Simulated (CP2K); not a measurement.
# InH2O2F (SMILES [OH][In]([OH])[F]), step by step

Wanted: a geometry optimisation (GFN1-xTB), then the harmonic vibrations of InH2O2F. 

The calculation is run with CP2K 2026.2.

### Step 1. The system as given

The species is InH2O2F (6 atoms), meant as a singlet with charge 0. As SMILES, `[OH][In]([OH])[F]`. The coordinates come from a PBE0-D4/def2-TZVP relaxation. This is one conformer, not always the lowest. The run starts from this shape.

Bond lengths: O1–In2 1.967 Å, In2–O3 1.958 Å, In2–F4 1.941 Å, O1–H5 0.962 Å, O3–H6 0.961 Å. Angles: O1–In2–O3 126.7°, O1–In2–F4 115.7°, O3–In2–F4 117.6°, In2–O1–H5 111.4°, In2–O3–H6 112.0°.

### Step 2. A structure relaxation at GFN1-xTB (run 1)

qs.inp reads:

```
&FORCE_EVAL
   METHOD QS
   &DFT
      &QS
         METHOD XTB
         EPS_DEFAULT 1.0E-10
         &XTB
            GFN_TYPE 1
            CHECK_ATOMIC_CHARGES F
         &END XTB
      &END QS
      &POISSON
         PERIODIC NONE
         POISSON_SOLVER ANALYTIC
      &END POISSON
      &SCF
         SCF_GUESS ATOMIC
         EPS_SCF 1.0E-07
         MAX_SCF 100
         ADDED_MOS 2
         &DIAGONALIZATION
            ALGORITHM STANDARD
         &END DIAGONALIZATION
         &MIXING
            METHOD BROYDEN_MIXING
            ALPHA 0.4
            NBUFFER 8
         &END MIXING
         &SMEAR ON
            METHOD FERMI_DIRAC
            ELECTRONIC_TEMPERATURE [K] 300
         &END SMEAR
      &END SCF
      &PRINT
         &MOMENTS
            PERIODIC F
            REFERENCE COM
            MAX_MOMENT 1
         &END MOMENTS
         &MULLIKEN OFF
         &END MULLIKEN
         &HIRSHFELD OFF
         &END HIRSHFELD
      &END PRINT
   &END DFT
   ! atoms, cell and kinds
   &SUBSYS
      &CELL
         ABC 10 11.3 11.4
         PERIODIC NONE
      &END CELL
      &COORD
         O     -0.325900     1.566600    -0.588900
         In    -0.067500    -0.327300    -0.125400
         O      0.870300    -1.030400     1.442700
         F     -0.830400    -1.608900    -1.366800
         H     -0.819100     1.663400    -1.408600
         H      1.214700    -0.327400     2.000800
      &END COORD
      &TOPOLOGY
         &CENTER_COORDINATES
         &END CENTER_COORDINATES
      &END TOPOLOGY
   &END SUBSYS
&END FORCE_EVAL

! ionic moves
&MOTION
   &GEO_OPT
      OPTIMIZER BFGS
      MAX_ITER 100
      MAX_FORCE 1.0E-04
      RMS_FORCE 6.7E-05
   &END GEO_OPT
   &PRINT
      &TRAJECTORY
         &EACH
            GEO_OPT 1
         &END EACH
      &END TRAJECTORY
      &FORCES ON
         &EACH
            GEO_OPT 1
         &END EACH
      &END FORCES
      &RESTART OFF
      &END RESTART
      &RESTART_HISTORY OFF
      &END RESTART_HISTORY
   &END PRINT
&END MOTION

&GLOBAL
   PROJECT_NAME qs
   RUN_TYPE GEO_OPT
   PRINT_LEVEL LOW
&END GLOBAL
```

Launch:

```bash
$ OMP_NUM_THREADS=1 cp2k.psmp -i qs.inp -o qs.out
```

Output:

```text
CP2K| version string:                                       CP2K version 2026.2
 CP2K| Input file name                                                    qs.inp

 GLOBAL| Basis set file name                                           BASIS_SET
 GLOBAL| Potential file name                                           POTENTIAL
 GLOBAL| Coordinate file name                                      __STD_INPUT__
 GLOBAL| Method name                                                        CP2K
 GLOBAL| Project name                                                         qs
 GLOBAL| Run type                                                        GEO_OPT
 GLOBAL| FFT library                                                       FFTW3
 GLOBAL| Diagonalization library                                       ScaLAPACK
 GLOBAL| Global print level                                                  LOW
 GLOBAL| Total number of message passing processes                             1
 GLOBAL| Number of threads for this process                                    1
 GLOBAL| CPU model name                                 Intel(R) Xeon(R) 6975P-C

 GENERATE|  Preliminary Number of Bonds generated:                             0
 GENERATE|  Achieved consistency in connectivity generation.

 TOTAL NUMBERS AND MAXIMUM NUMBERS

  Total number of            - Atomic kinds:                                   4
                             - Atoms:                                          6
                             - Shell sets:                                    13
                             - Shells:                                        13
                             - Primitive Cartesian functions:                 86
                             - Cartesian basis functions:                     26
                             - Spherical basis functions:                     25

  Maximum angular momentum of the orbital basis functions:                     2

 SCF PARAMETERS         Density guess:                                    ATOMIC
                        --------------------------------------------------------
                        max_scf:                                             100
                        max_scf_history:                                       0
                        max_diis:                                              4
                        --------------------------------------------------------
                        eps_scf:                                        1.00E-07
                        eps_scf_history:                                0.00E+00
                        eps_diis:                                       1.00E-01
                        eps_eigval:                                     1.00E-05
                        --------------------------------------------------------
                        level_shift [a.u.]:                             0.000000
                        added MOs                                         2    0
                        --------------------------------------------------------
                        Mixing method:                            BROYDEN_MIXING
                                                charge density mixing in g-space
                        --------------------------------------------------------
                        Smear method:                                FERMI_DIRAC
                        Electronic temperature [K]:                        300.0
                        Electronic temperature [a.u.]:                  9.50E-04
                        Accuracy threshold:                             1.00E-10
                        --------------------------------------------------------
                        No outer SCF

 BFGS| Use rational function optimization for step estimation:                NO
 BFGS| Use model Hessian for initial guess:                                  YES
 BFGS| Restart Hessian:                                                       NO
 BFGS| Trust radius:                                                       0.472

 *******************************************************************************
 ***                     STARTING GEOMETRY OPTIMIZATION                      ***
 ***                                   BFGS                                  ***
 *******************************************************************************

 Extrapolation method: initial_guess

 Number of electrons:                                                         24
 Number of occupied orbitals:                                                 12
 Number of molecular orbitals:                                                14

 Number of orbital functions:                                                 25
 Number of independent orbital functions:                                     25

 SCF WAVEFUNCTION OPTIMIZATION

  Step     Update method      Time    Convergence         Total energy    Change
  ------------------------------------------------------------------------------
     1 NoMix/Diag. 0.40E+00    0.0     1.72674050       -16.7986262574 -1.68E+01
     2 Mixing/Diag.0.40E+00    0.0     0.89002475       -11.6369704562  5.16E+00
[... 81 lines left out ...]
  *** SCF run converged in    82 steps ***
[... 13 lines left out ...]
 TB_DIPOLE| Dipole type                                             non-periodic
[... 78 lines left out ...]
  Electronic energy:                                            0.10312449404615
[... 12 lines left out ...]
 TB_DIPOLE| Moment [Debye]          0.28020542       2.01334543       0.42734491
[... 30 lines left out ...]
 OPT| RMS gradient is converged                                               NO
[... 84 lines left out ...]
  Total energy:                                               -17.13586960912979
[... 27 lines left out ...]
 OPT| Convergence limit for RMS step size                           0.0015000000
[... 56 lines left out ...]
  Electronic energy:                                            0.10330106258439
[... 12 lines left out ...]
 TB_DIPOLE| Moment [Debye]          0.22814744       1.93377676       0.34250225
[... 30 lines left out ...]
 OPT| RMS gradient is converged                                               NO
[... 59 lines left out ...]
  Total energy:                                               -17.13597366927387
[... 27 lines left out ...]
 OPT| Convergence limit for RMS step size                           0.0015000000
[... 64 lines left out ...]
  Electronic energy:                                            0.10337876068261
[... 12 lines left out ...]
 TB_DIPOLE| Moment [Debye]          0.23312389       1.91525046       0.35111992
[... 30 lines left out ...]
 OPT| RMS gradient is converged                                               NO
[... 63 lines left out ...]
  Total energy:                                               -17.13604515638155
[... 27 lines left out ...]
 OPT| Convergence limit for RMS step size                           0.0015000000
[... 60 lines left out ...]
  Electronic energy:                                            0.10337010582352
[... 12 lines left out ...]
 TB_DIPOLE| Moment [Debye]          0.22288129       1.85705933       0.33524305
[... 30 lines left out ...]
 OPT| RMS gradient is converged                                               NO
[... 53 lines left out ...]
  Total energy:                                               -17.13608365181860
[... 27 lines left out ...]
 OPT| Convergence limit for RMS step size                           0.0015000000
[... 66 lines left out ...]
  Electronic energy:                                            0.10332028818071
[... 12 lines left out ...]
 TB_DIPOLE| Moment [Debye]          0.21920799       1.84002556       0.32947887
[... 30 lines left out ...]
 OPT| RMS gradient is converged                                               NO
[... 56 lines left out ...]
  Total energy:                                               -17.13608850068195
[... 27 lines left out ...]
 OPT| Convergence limit for RMS step size                           0.0015000000
[... 63 lines left out ...]
  Electronic energy:                                            0.10330892909346
[... 12 lines left out ...]
 TB_DIPOLE| Moment [Debye]          0.21786211       1.85088817       0.32704450
[... 30 lines left out ...]
 OPT| RMS gradient is converged                                               NO
[... 55 lines left out ...]
  Total energy:                                               -17.13609178227864
[... 27 lines left out ...]
 OPT| Convergence limit for RMS step size                           0.0015000000
[... 53 lines left out ...]
  Electronic energy:                                            0.10329358262790
[... 12 lines left out ...]
 TB_DIPOLE| Moment [Debye]          0.20602667       1.87127350       0.30704046
[... 30 lines left out ...]
 OPT| RMS gradient is converged                                               NO
[... 59 lines left out ...]
  Total energy:                                               -17.13609510805946
[... 27 lines left out ...]
 OPT| Convergence limit for RMS step size                           0.0015000000
[... 53 lines left out ...]
  Electronic energy:                                            0.10329058854259
[... 12 lines left out ...]
 TB_DIPOLE| Moment [Debye]          0.19806253       1.87306300       0.29380316
[... 30 lines left out ...]
 OPT| RMS gradient is converged                                              YES
[... 3 lines left out ...]
 *******************************************************************************
 ***                    GEOMETRY OPTIMIZATION COMPLETED                      ***
 *******************************************************************************

 write_final_structure: Optimization converged, writing XYZ file gladly:
  qs-FINAL-1_15.xyz

 write_final_structure: Optimization converged, writing CIF file gladly:
  qs-FINAL-1_15.cif

 write_final_structure: Done!

                    Reevaluating energy at the minimum

 Extrapolation method: ASPC

 Number of electrons:                                                         24
 Number of occupied orbitals:                                                 12
 Number of molecular orbitals:                                                14

 Number of orbital functions:                                                 25
 Number of independent orbital functions:                                     25

 SCF WAVEFUNCTION OPTIMIZATION

  Step     Update method      Time    Convergence         Total energy    Change
  ------------------------------------------------------------------------------
     1 NoMix/Diag. 0.40E+00    0.0     0.00101857       -17.1360945415 -1.71E+01
     2 Mixing/Diag.0.40E+00    0.0     0.73133532       -17.1652098538 -2.91E-02
     3 Broy./Diag. 0.40E+00    0.0     0.70531649       -17.2413210869 -7.61E-02
     4 Broy./Diag. 0.40E+00    0.0     0.02318740       -17.1474853032  9.38E-02
     5 Broy./Diag. 0.40E+00    0.0     0.01087547       -17.1394306040  8.05E-03
     6 Broy./Diag. 0.40E+00    0.0     0.00905119       -17.1426033746 -3.17E-03
     7 Broy./Diag. 0.40E+00    0.0     0.00160556       -17.1391253702  3.48E-03
     8 Broy./Diag. 0.40E+00    0.0     0.00438360       -17.1379269358  1.20E-03
     9 Broy./Diag. 0.40E+00    0.0     0.00023406       -17.1363490856  1.58E-03
    10 Broy./Diag. 0.40E+00    0.0     0.00123187       -17.1361870350  1.62E-04
    11 Broy./Diag. 0.40E+00    0.0     0.00029084       -17.1361367120  5.03E-05
    12 Broy./Diag. 0.40E+00    0.0     0.00037321       -17.1361076033  2.91E-05
    13 Broy./Diag. 0.40E+00    0.0     0.00001268       -17.1360943852  1.32E-05
    14 Broy./Diag. 0.40E+00    0.0     0.00001257       -17.1360953054 -9.20E-07
    15 Broy./Diag. 0.40E+00    0.0     0.00000275       -17.1360963168 -1.01E-06
    16 Broy./Diag. 0.40E+00    0.0     0.00000615       -17.1360965527 -2.36E-07
    17 Broy./Diag. 0.40E+00    0.0     0.00000237       -17.1360944866  2.07E-06
    18 Broy./Diag. 0.40E+00    0.0     0.00000082       -17.1360937434  7.43E-07
    19 Broy./Diag. 0.40E+00    0.0     0.00000164       -17.1360940167 -2.73E-07
    20 Broy./Diag. 0.40E+00    0.0     0.00000156       -17.1360938740  1.43E-07
    21 Broy./Diag. 0.40E+00    0.0     0.00000316       -17.1360940899 -2.16E-07
    22 Broy./Diag. 0.40E+00    0.0     0.00000086       -17.1360953964 -1.31E-06
    23 Broy./Diag. 0.40E+00    0.0     0.00000237       -17.1360953242  7.22E-08
    24 Broy./Diag. 0.40E+00    0.0     0.00000010       -17.1360952908  3.34E-08

  *** SCF run converged in    24 steps ***

  Core Hamiltonian energy:                                    -17.30610676257447
  Repulsive potential energy:                                   0.05325461955976
  Electronic energy:                                            0.10329070209088
  DFTB3 3rd order energy:                                       0.01455841022059
  Dispersion energy:                                           -0.00109226006210
  Correction for halogen bonding:                               0.00000000000000
  Electronic entropic energy:                                  -0.00000000000000
  Fermi energy:                                                -0.31919297543142

  Total energy:                                               -17.13609529076534
  Total energy (extrapolated to T->0):                        -17.13609529076534

 TB_DIPOLE| Dipole type                                             non-periodic
 TB_DIPOLE| Ref. Point [Bohr]       8.91781144       9.90660639       9.91016687
 TB_DIPOLE| Moment [a.u.]           0.07792089       0.73692868       0.11558607
 TB_DIPOLE| Moment [Debye]          0.19805512       1.87308569       0.29379045
 TB_DIPOLE| Derivative [a.u.]       0.00000000       0.00000000       0.00000000

 ENERGY| Total FORCE_EVAL ( QS ) energy [hartree]            -17.136095290765343

 MEMORY| Estimated peak process memory [MiB]                                 200

 -------------------------------------------------------------------------------
 -                                                                             -
 -                                T I M I N G                                  -
 -                                                                             -
 -------------------------------------------------------------------------------
 SUBROUTINE                       CALLS  ASD         SELF TIME        TOTAL TIME
                                MAXIMUM       AVERAGE  MAXIMUM  AVERAGE  MAXIMUM
 CP2K                                 1  1.0    0.005    0.005    0.729    0.729
 cp_geo_opt                           1  2.0    0.000    0.000    0.672    0.672
 geoopt_bfgs                          1  3.0    0.002    0.002    0.672    0.672
 cp_eval_at                          17  4.0    0.002    0.002    0.662    0.662
 qs_energies                         17  5.9    0.001    0.001    0.644    0.644
 qs_forces                           16  5.0    0.001    0.001    0.633    0.633
 scf_env_do_scf                      17  6.9    0.001    0.001    0.574    0.574
 scf_env_do_scf_inner_loop          529  8.0    0.022    0.022    0.573    0.573
 qs_scf_new_mos                     529  9.0    0.004    0.004    0.455    0.455
 cp_dbcsr_plus_fm_fm_t              562 10.9    0.004    0.004    0.274    0.274
 calculate_dm_sparse                546 10.0    0.002    0.002    0.268    0.268
 dbcsr_multiply_generic             632 12.0    0.015    0.015    0.220    0.220
 make_m2s                          1264 13.0    0.008    0.008    0.116    0.116
 eigensolver                        530 10.0    0.019    0.019    0.112    0.112
 dbcsr_complete_redistribute       1811 12.3    0.036    0.036    0.089    0.089
 -------------------------------------------------------------------------------

 -------------------------------------------------------------------------------
```

Run time: 1.6 s. Hardware: 1 thread of Intel Xeon 6975P-C (Granite Rapids), shared host; peak memory 0.19 GiB.

Step by step:

```tsv
step	energy from the first frame kept (eV)	largest force (eV/Å)
1	0.0000	0.5006
2	-0.0157	0.1957
3	-0.0173	0.0561
4	-0.0185	0.0326
5	-0.0198	0.0766
6	-0.0204	0.0671
7	-0.0212	0.0282
8	-0.0215	0.0195
9	-0.0216	0.0125
10	-0.0216	0.0090
11	-0.0217	0.0140
12	-0.0217	0.0188
13	-0.0218	0.0164
14	-0.0218	0.0071
15	-0.0219	0.0014
16	-0.0218	0.0014
```

After the run. Bond lengths: O1–In2 1.941 Å, In2–O3 1.936 Å, In2–F4 1.871 Å, O1–H5 0.962 Å, O3–H6 0.962 Å. Angles: O1–In2–O3 122.6°, O1–In2–F4 115.0°, O3–In2–F4 122.5°, In2–O1–H5 109.7°, In2–O3–H6 107.6°.

(Part 1 of 2 ends here.)
